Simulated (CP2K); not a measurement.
# Two attempts at C3H5ClOSi (SMILES C=CC(=O)[SiH2]Cl)

Wanted: the energy of C3H5ClOSi, GFN0-xTB.

The results are computed with CP2K 2026.2.

3 further runs of the same task are left out: 1 that didn't finish, 2 set aside as unsound or not needed.

## 1. The structure to begin with

C3H5ClOSi has 11 atoms, charge 0, and is taken as a singlet. As SMILES, `C=CC(=O)[SiH2]Cl`. Geometry: relaxed at GFN2-xTB. This is one conformer, not always the lowest.

Bond lengths: C1–C2 1.328 Å, C2–C3 1.479 Å, C3–O4 1.215 Å, C3–Si5 1.931 Å, Si5–Cl6 2.018 Å, C1–H7 1.077 Å, C1–H8 1.079 Å, C2–H9 1.081 Å, Si5–H10 1.454 Å, Si5–H11 1.462 Å. Some angles: C1–C2–C3 121.7°, C2–C3–O4 122.1°, C2–C3–Si5 117.9°, O4–C3–Si5 120.0°, C3–Si5–Cl6 107.9°, C1–C2–H9 122.0°, C3–C2–H9 116.3°, C2–C1–H7 122.8°, C2–C1–H8 119.9°, C3–Si5–H10 108.8°.

## 2. First attempt

The input, gas.inp:

```
&GLOBAL
    PROJECT_NAME gas
    RUNTYPE ENERGY
    PRINT_LEVEL MEDIUM
&END
&FORCE_EVAL
    METHOD QS
    &DFT
        &QS
            METHOD XTB
            EPS_DEFAULT 1.0E-10
            &XTB
                GFN_TYPE 0
                CHECK_ATOMIC_CHARGES F
            &END
        &END
        &POISSON
            PERIODIC NONE
            POISSON_SOLVER ANALYTIC
        &END
        &SCF
            SCF_GUESS ATOMIC
            EPS_SCF 1.0E-07
            MAX_SCF 150
            ADDED_MOS 2
            &DIAGONALIZATION
                ALGORITHM STANDARD
            &END
            &MIXING
                METHOD DIRECT_P_MIXING
                ALPHA 0.4
            &END
            &SMEAR ON
                METHOD FERMI_DIRAC
                ELECTRONIC_TEMPERATURE [K] 300
            &END
        &END
        &PRINT
            &MOMENTS
                PERIODIC F
                REFERENCE COM
                MAX_MOMENT 1
            &END
            &MO ON
                ENERGIES T
                OCCUPATION_NUMBERS T
                NDIGITS 6
                &EACH
                    QS_SCF 0
                &END
                ADD_LAST NUMERIC
            &END
            &HIRSHFELD OFF
            &END
        &END
    &END
    &SUBSYS
        &CELL
            ABC 13.2 10.8 11.6
            PERIODIC NONE
        &END
        &COORD
            SCALED T
            C    0.34676629   0.46119028   0.58073750
            C    0.44688826   0.46941528   0.57271681
            C    0.50218826   0.42388194   0.47029267
            O    0.45989205   0.36877639   0.39265733
            Si   0.64642008   0.45287083   0.46290043
            Cl   0.67185038   0.63122361   0.50578233
            H    0.30503674   0.49461157   0.65420905
            H    0.30387538   0.41987917   0.51154181
            H    0.49232462   0.51101435   0.63988578
            H    0.68088674   0.42962083   0.34579095
            H    0.69612462   0.37350417   0.54784267
        &END
    &END
&END
```

Launch:

```bash
$ OMP_NUM_THREADS=1 cp2k.psmp gas.inp > gas.out
```

Standard output:

```text
Possible matches for unknown keyword

 RUNTYPE

   keyword RUN_TYPE in section %__ROOT__%GLOBAL score:  109
   enum RTP in section %__ROOT__%GLOBAL for keyword RUN_TYPE score:  106
   enum AUTO in section %__ROOT__%GLOBAL for keyword ELPA_KERNEL score:  105
   enum NONE in section %__ROOT__%GLOBAL for keyword RUN_TYPE score:  105
   enum PINT in section %__ROOT__%GLOBAL for keyword RUN_TYPE score:  105

 *******************************************************************************
 *   ___                                                                       *
 *  /   \                                                                      *
 * [ABORT]                                                                     *
 *  \___/           found an unknown keyword RUNTYPE in section GLOBAL         *
 *    |                                                                        *
 *  O/|                                                                        *
 * /| |                                                                        *
 * / \                                               input/input_parsing.F:253 *
 *******************************************************************************

 ===== Routine Calling Stack =====

            3 section_vals_parse
            2 section_vals_parse
            1 read_input
```

Run time: 0.95 s. Hardware: 1 thread of AMD EPYC 7B13 (Zen 3), shared host; peak memory 0.17 GiB.

## 3. Reading the log

The input was rejected.

The telling line is `Possible matches for unknown keyword`. What is wrong: the input text is malformed or holds a word that the program doesn't know.

## 4. Try two

The input, run.inp:

```
&GLOBAL
    PROJECT run
    RUN_TYPE ENERGY
    PRINT_LEVEL MEDIUM
&END

&FORCE_EVAL
    METHOD Quickstep
    &DFT
        &QS
            METHOD XTB
            EPS_DEFAULT 1.0E-10
            &XTB
                GFN_TYPE 0
                CHECK_ATOMIC_CHARGES F
            &END
        &END
        &POISSON
            PERIODIC NONE
            POISSON_SOLVER ANALYTIC
        &END
        &SCF
            SCF_GUESS ATOMIC
            EPS_SCF 1.0E-07
            MAX_SCF 150
            ADDED_MOS 2
            &DIAGONALIZATION
                ALGORITHM STANDARD
            &END
            &MIXING
                METHOD DIRECT_P_MIXING
                ALPHA 0.4
            &END
            &SMEAR ON
                METHOD FERMI_DIRAC
                ELECTRONIC_TEMPERATURE [K] 300
            &END
        &END
        &PRINT
            &MOMENTS
                PERIODIC F
                REFERENCE COM
                MAX_MOMENT 1
            &END
            &MO ON
                ENERGIES T
                OCCUPATION_NUMBERS T
                NDIGITS 6
                &EACH
                    QS_SCF 0
                &END
                ADD_LAST NUMERIC
            &END
            &HIRSHFELD OFF
            &END
        &END
    &END
    &SUBSYS
        &CELL
            ABC 13.2 10.8 11.6
            PERIODIC NONE
        &END
        &COORD
            SCALED T
            C    0.34676629   0.46119028   0.58073750
            C    0.44688826   0.46941528   0.57271681
            C    0.50218826   0.42388194   0.47029267
            O    0.45989205   0.36877639   0.39265733
            Si   0.64642008   0.45287083   0.46290043
            Cl   0.67185038   0.63122361   0.50578233
            H    0.30503674   0.49461157   0.65420905
            H    0.30387538   0.41987917   0.51154181
            H    0.49232462   0.51101435   0.63988578
            H    0.68088674   0.42962083   0.34579095
            H    0.69612462   0.37350417   0.54784267
        &END
    &END
&END
```

Launch:

```bash
$ OMP_NUM_THREADS=1 cp2k.psmp run.inp > run.out
```

Standard output:

```text
CP2K| version string:                                       CP2K version 2026.2
[...]
 GLOBAL| Method name                                                        CP2K
[...]
 GLOBAL| Run type                                                         ENERGY
[...]
                             - Atoms:                                         11
[...]
                             - Spherical basis functions:                     44
[...]
 Number of electrons:                                                         34
[...]
  Fermi energy:                                                -0.34809037891572
[...]
 TB_DIPOLE| Moment [Debye]          0.19082116      -0.31272575       1.28379388
 TB_DIPOLE| Derivative [a.u.]       0.00000000       0.00000000       0.00000000
[...]
 ENERGY| Total FORCE_EVAL ( QS ) energy [hartree]            -18.478521079749253
[...]
```

It took 0.93 s on 1 thread of AMD EPYC 7B13 (Zen 3), shared host; peak memory 0.19 GiB.

## 5. Results

Level: GFN0-xTB.

| quantity | value |
| --- | --- |
| total energy | -18.47852 Eh |
| dipole moment (from atomic charges alone) | 1.34 D |
| HOMO energy | -10.31 eV |
| LUMO energy | -8.64 eV |
| HOMO–LUMO gap | 1.67 eV |
| dispersion energy | -9.72 kJ/mol |

In words: The dipole comes from point charges on the atoms alone, without atomic dipoles, so it is partial.
